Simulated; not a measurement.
The system is RaF2.

```xyz
3
Lattice="0.0000 3.1840 3.1840 3.1840 0.0000 3.1840 3.1840 3.1840 0.0000" Properties=species:S:1:pos:R:3 pbc="T T T"
Ra    0.0000    0.0000    0.0000
F     4.7760    4.7760    4.7760
F     1.5920    1.5920    1.5920
```

| Quantity | Value |
| --- | --- |
| Program | unnamed code |
| Task | single point |
| Functional | PBE |
| Potentials or basis | built-in PAW earlier set |
| Cutoff | 540 eV (not typed: the program's choice for these potentials) |
| k mesh | 7 × 7 × 7 |
| Occupations | fermi-dirac, width 0.05 eV |
| Spin | no spin polarisation |

On this cell: pressure 1.9 GPa; largest force zero by symmetry; band gap on the k mesh 6.09 eV, indirect (least direct gap 6.23 eV).

The same run follows on a disturbed copy (atoms moved at random, drawn with an rms of 0.05 Å):

```xyz
3
Lattice="0.0000 3.1840 3.1840 3.1840 0.0000 3.1840 3.1840 3.1840 0.0000" Properties=species:S:1:pos:R:3 pbc="T T T"
Ra   -0.0282   -0.0064    0.0080
F     4.7937    4.8094    4.7815
F     1.5772    1.5945    1.5992
```

Q: What changes?

A: The energy moves by +1.4 meV/atom; pressure 1.9 GPa; largest force 0.147 eV/Å; band gap on the k mesh 6.08 eV, indirect (least direct gap 6.20 eV).

Forces in eV/Å, atoms in the order of the input:
```
Ra   0.100  0.082  0.005
F   -0.110 -0.098 -0.006
F    0.010  0.016  0.001
```

Stress tensor (GPa, compression positive):
```
1.91 0.02 0.21
0.02 1.91 0.22
0.21 0.22 1.92
```

Caveats: odd divisions of the mesh miss points on the zone boundary, where band edges often lie, so the gap on the mesh can be too wide; spin-orbit coupling is left out, which moves the levels of the heavy elements.

A k mesh can miss the band edges.

Time and hardware: of two timed runs behind this (PBE single point; inputs of 3 atoms), the shorter needed 1.7 s of wall time and the longer 21 s, on 2 threads of Arm Neoverse V2. Launch command: `dft run input.yaml --threads 2 --pin off --max-ram 5120MiB --backend cpu --events-out ev --progress --plain --runs-dir out`. The hosts were shared with other jobs. The program was a development build.
